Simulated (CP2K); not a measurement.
# C2H5BOSe (SMILES C[Se]B1CO1) at PM6

What is the energy difference between two shapes of C2H5BOSe at PM6? 

Program for the calculation: CP2K 2026.2.

3 further runs of the same task are left out: 3 set aside as unsound or not needed.

### Step 1. The structure to begin with

C2H5BOSe: 10 atoms, total charge 0, spin state singlet. As SMILES, `C[Se]B1CO1`. Geometry: a rough force-field guess. This is one conformer, not always the lowest.

Bond lengths: C1–Se2 1.905 Å, Se2–B3 2.010 Å, B3–C4 1.621 Å, B3–O5 1.526 Å, C4–O5 1.353 Å, C1–H6 1.099 Å, C1–H7 1.096 Å, C1–H8 1.171 Å, C4–H9 1.122 Å, C4–H10 1.120 Å. Some angles: C1–Se2–B3 91.4°, Se2–B3–C4 143.4°, Se2–B3–O5 148.0°, C4–B3–O5 50.8°, B3–C4–O5 61.0°, B3–O5–C4 68.2°, Se2–C1–H6 111.7°, Se2–C1–H7 112.3°, Se2–C1–H8 108.1°, B3–C4–H9 116.1°.

### Step 2. Energy and forces at PM6

molecule.xyz reads:

```xyz
10

C     -1.484200    -1.439200    -0.239600
Se    -0.177700    -1.247900     1.133900
B      0.772100     0.189100     0.098600
C      1.444300     1.658100     0.227300
O      2.077900     0.707500    -0.497500
H     -2.273000    -2.149000     0.045400
H     -1.036600    -1.692900    -1.207300
H     -2.014500    -0.405000    -0.384800
H      1.871500     1.920000     1.231100
H      0.903300     2.408200    -0.404100
```

qs.inp reads:

```
&GLOBAL
   PROJECT_NAME qs
   RUN_TYPE ENERGY_FORCE
   PRINT_LEVEL MEDIUM
&END GLOBAL
&FORCE_EVAL
   METHOD QUICKSTEP
   &DFT
      &QS
         METHOD PM6
         EPS_DEFAULT 1.0E-10
         &SE
            &COULOMB
               CUTOFF [angstrom] 50
               RC_RANGE [angstrom] 0
            &END COULOMB
            &EXCHANGE
               CUTOFF [angstrom] 50
               RC_RANGE [angstrom] 0
            &END EXCHANGE
         &END SE
      &END QS
      &POISSON
         PERIODIC NONE
         POISSON_SOLVER ANALYTIC
      &END POISSON
      &SCF
         SCF_GUESS ATOMIC
         EPS_SCF 1.0E-07
         MAX_SCF 50
         &OT
            MINIMIZER DIIS
            PRECONDITIONER FULL_ALL
         &END OT
         &OUTER_SCF
            EPS_SCF 1.0E-07
            MAX_SCF 10
         &END OUTER_SCF
      &END SCF
      &PRINT
         &MOMENTS
            PERIODIC F
            REFERENCE COM
            MAX_MOMENT 1
         &END MOMENTS
         &MO_CUBES
            NLUMO 1
            NHOMO -1
            WRITE_CUBE F
         &END MO_CUBES
         &HIRSHFELD OFF
         &END HIRSHFELD
      &END PRINT
   &END DFT
   &SUBSYS
      &CELL
         ABC 12.4 12.6 10.4
         PERIODIC NONE
      &END CELL
      &TOPOLOGY
         COORD_FILE_NAME molecule.xyz
         COORD_FILE_FORMAT XYZ
         &CENTER_COORDINATES
         &END CENTER_COORDINATES
      &END TOPOLOGY
   &END SUBSYS
   &PRINT
      &FORCES ON
      &END FORCES
   &END PRINT
&END FORCE_EVAL
```

Started as:

```sh
$ OMP_NUM_THREADS=1 cp2k.psmp qs.inp > qs.out
```

Standard output:

```text
CP2K| version string:                                       CP2K version 2026.2
[...]
 GLOBAL| Method name                                                        CP2K
[...]
 GLOBAL| Run type                                                   ENERGY_FORCE
[...]
                             - Atoms:                                         10
[...]
                             - Spherical basis functions:                     25
[...]
 Number of electrons:                                                         28
[...]
     1 OT DIIS     0.15E+00    0.0     0.36474936       -23.9487625075 -2.39E+01
[...]
    12 OT DIIS     0.15E+00    0.0     0.00000010       -29.4523664853 -1.98E-12
  *** SCF run converged in    12 steps ***
  Core-core repulsion energy [eV]:                           1678.47674826143361
  Core Hamiltonian energy [eV]:                             -1272.60066745806603
  Two-electron integral energy [eV]:                        -2414.63146143830772
  Electronic energy [eV]:                                   -2479.91639817721989
  Total energy [eV]:                                         -801.43964991578639
  Atomic reference energy [eV]:                               799.51588440550040
  Heat of formation [kcal/mol]:                               -44.36309008218636
[...]
 SE_DIPOLE| Moment [Debye]          3.14780411       0.57398092       0.00558245
 SE_DIPOLE| Derivative [a.u.]       0.00000000       0.00000000       0.00000000
 *** WARNING in qs_scf_post_se.F:140 :: Printing of MO cube files not ***
 *** implemented for Semi-Empirical method.                           ***
 ENERGY| Total FORCE_EVAL ( QS ) energy [hartree]            -29.452366485312368
 FORCES| Atomic forces [hartree/bohr]
 FORCES|   Atom     x               y               z               |f|
 FORCES|      1 -2.28373538E-02  3.29524322E-02 -1.28858398E-02   4.21123780E-02
 FORCES|      2  7.83764884E-02  9.93287018E-02 -6.99653449E-02   1.44582898E-01
 FORCES|      3  1.15628139E-02 -5.70024801E-02  7.07785554E-02   9.16110545E-02
 FORCES|      4 -8.21063410E-02  5.07861102E-02  5.30938624E-02   1.10180027E-01
 FORCES|      5 -7.86487280E-03 -9.95828454E-02 -3.10104239E-02   1.04595630E-01
 FORCES|      6  3.04267116E-03 -4.35023558E-04 -3.01900680E-03   4.30830539E-03
 FORCES|      7 -4.77278440E-03 -4.74579235E-03  5.21443308E-05   6.73087922E-03
 FORCES|      8  9.02200513E-03 -2.87065590E-02  9.44555954E-04   3.01057352E-02
 FORCES|      9 -1.14173688E-03  5.38867498E-03 -2.18368665E-02   2.25208819E-02
 FORCES|     10  1.67191103E-02  2.01678138E-03  1.38483636E-02   2.18030556E-02
 FORCES| Sum    -9.36750677E-17  4.16333634E-16  8.81239526E-16
 FORCES| Total atomic force                                       9.79128089E-16
[...]
```

It took 1.2 s on 1 thread of Arm Neoverse N1, shared host; peak memory 0.14 GiB.

### Step 3. The distorted shape

molecule.xyz reads:

```xyz
10

C     -1.497702    -1.429364    -0.260022
Se    -0.189313    -1.229560     1.132024
B      0.757249     0.187776     0.085139
C      1.426195     1.669513     0.231086
O      2.072283     0.711638    -0.515211
H     -2.249437    -2.142282     0.036911
H     -1.049912    -1.700600    -1.191873
H     -2.011789    -0.430176    -0.379057
H      1.846355     1.889957     1.248301
H      0.909943     2.416518    -0.428714
```

calc.inp reads:

```
&FORCE_EVAL
  METHOD Quickstep
  &DFT
    &QS
      METHOD PM6
      EPS_DEFAULT 1.0E-10
      &SE
        &COULOMB
          CUTOFF [angstrom] 50
          RC_RANGE [angstrom] 0
        &END COULOMB
        &EXCHANGE
          CUTOFF [angstrom] 50
          RC_RANGE [angstrom] 0
        &END EXCHANGE
      &END SE
    &END QS
    # no periodic images
    &POISSON
      PERIODIC NONE
      POISSON_SOLVER ANALYTIC
    &END POISSON
    # SCF settings
    &SCF
      SCF_GUESS ATOMIC
      EPS_SCF 1.0E-07
      MAX_SCF 50
      &OT
        MINIMIZER DIIS
        PRECONDITIONER FULL_ALL
      &END OT
      &OUTER_SCF
        EPS_SCF 1.0E-07
        MAX_SCF 10
      &END OUTER_SCF
    &END SCF
    &PRINT
      &MOMENTS
        PERIODIC F
        REFERENCE COM
        MAX_MOMENT 1
      &END MOMENTS
      &MO_CUBES
        NLUMO 1
        NHOMO -1
        WRITE_CUBE F
      &END MO_CUBES
      &HIRSHFELD OFF
      &END HIRSHFELD
    &END PRINT
  &END DFT
  # atoms, cell and kinds
  &SUBSYS
    # vacuum box
    &CELL
      ABC 12.3 12.6 10.4
      PERIODIC NONE
    &END CELL
    &TOPOLOGY
      COORD_FILE_NAME molecule.xyz
      COORD_FILE_FORMAT XYZ
      &CENTER_COORDINATES
      &END CENTER_COORDINATES
    &END TOPOLOGY
  &END SUBSYS
  # extra output
  &PRINT
    &FORCES ON
    &END FORCES
  &END PRINT
&END FORCE_EVAL

&GLOBAL
  PROJECT calc
  RUN_TYPE ENERGY_FORCE
  PRINT_LEVEL MEDIUM
&END GLOBAL
```

Started as:

```sh
$ OMP_NUM_THREADS=1 cp2k.psmp calc.inp > calc.out
```

Standard output:

```text
CP2K| version string:                                       CP2K version 2026.2
[...]
 GLOBAL| Method name                                                        CP2K
[...]
 GLOBAL| Run type                                                   ENERGY_FORCE
[...]
                             - Atoms:                                         10
[...]
                             - Spherical basis functions:                     25
[...]
 Number of electrons:                                                         28
[...]
     1 OT DIIS     0.15E+00    0.0     0.36295121       -23.9525372126 -2.40E+01
[...]
    11 OT DIIS     0.15E+00    0.0     0.00000008       -29.4568304323 -3.62E-12
  *** SCF run converged in    11 steps ***
  Core-core repulsion energy [eV]:                           1678.44970206388530
  Core Hamiltonian energy [eV]:                             -1273.11677198731991
  Two-electron integral energy [eV]:                        -2413.78810033488253
  Electronic energy [eV]:                                   -2480.01082215476117
  Total energy [eV]:                                         -801.56112009087599
  Atomic reference energy [eV]:                               799.51588440550040
  Heat of formation [kcal/mol]:                               -47.16425908692561
[...]
 SE_DIPOLE| Moment [Debye]          3.14530446       0.66032759      -0.07666270
 SE_DIPOLE| Derivative [a.u.]       0.00000000       0.00000000       0.00000000
 *** WARNING in qs_scf_post_se.F:140 :: Printing of MO cube files not ***
 *** implemented for Semi-Empirical method.                           ***
 ENERGY| Total FORCE_EVAL ( QS ) energy [hartree]            -29.456830432303136
 FORCES| Atomic forces [hartree/bohr]
 FORCES|   Atom     x               y               z               |f|
 FORCES|      1 -9.99310145E-03  2.64485786E-02  3.80326493E-03   2.85281302E-02
 FORCES|      2  7.73423175E-02  9.86957920E-02 -7.39341577E-02   1.45564258E-01
 FORCES|      3  1.80233938E-02 -4.88163509E-02  7.07711697E-02   8.78432542E-02
 FORCES|      4 -7.40313746E-02  2.99776789E-02  3.89996753E-02   8.88835211E-02
 FORCES|      5 -2.17828149E-02 -8.79943601E-02 -1.75799606E-02   9.23393386E-02
 FORCES|      6 -6.39139411E-03 -7.67574361E-03 -3.04575961E-04   9.99298380E-03
 FORCES|      7  9.76858580E-04 -6.50124456E-03 -1.28655438E-02   1.44479290E-02
 FORCES|      8  7.39128271E-04 -1.36089889E-02 -3.41941812E-03   1.40514522E-02
 FORCES|      9 -1.47746655E-03  7.75399436E-03 -2.35090683E-02   2.47988635E-02
 FORCES|     10  1.65944534E-02  1.72064408E-03  1.80386146E-02   2.45708794E-02
 FORCES| Sum    -6.38378239E-16  5.55111512E-17  3.60822483E-16
 FORCES| Total atomic force                                       7.35391820E-16
[...]
```

It took 1.2 s on 1 thread of Arm Neoverse N1, shared host; peak memory 0.13 GiB.

### Step 4. Results

Level: PM6.

```
                                                  quantity           value
                                 first shape: total energy    -29.45237 Eh
                                first shape: dipole moment          3.20 D
    first shape: heat of formation at this unrelaxed shape  -44.4 kcal/mol
                     first shape: largest force on an atom      7.435 eV/Å
                             distorted shape: total energy    -29.45683 Eh
                            distorted shape: dipole moment          3.21 D
distorted shape: heat of formation at this unrelaxed shape  -47.2 kcal/mol
                 distorted shape: largest force on an atom      7.485 eV/Å
                    energy change with the atoms displaced       -0.121 eV
```

**Reading.** With the atoms displaced the energy falls by 0.12 eV (11.7 kJ/mol). The first shape isn't relaxed at this level, so the change isn't measured from a minimum. 
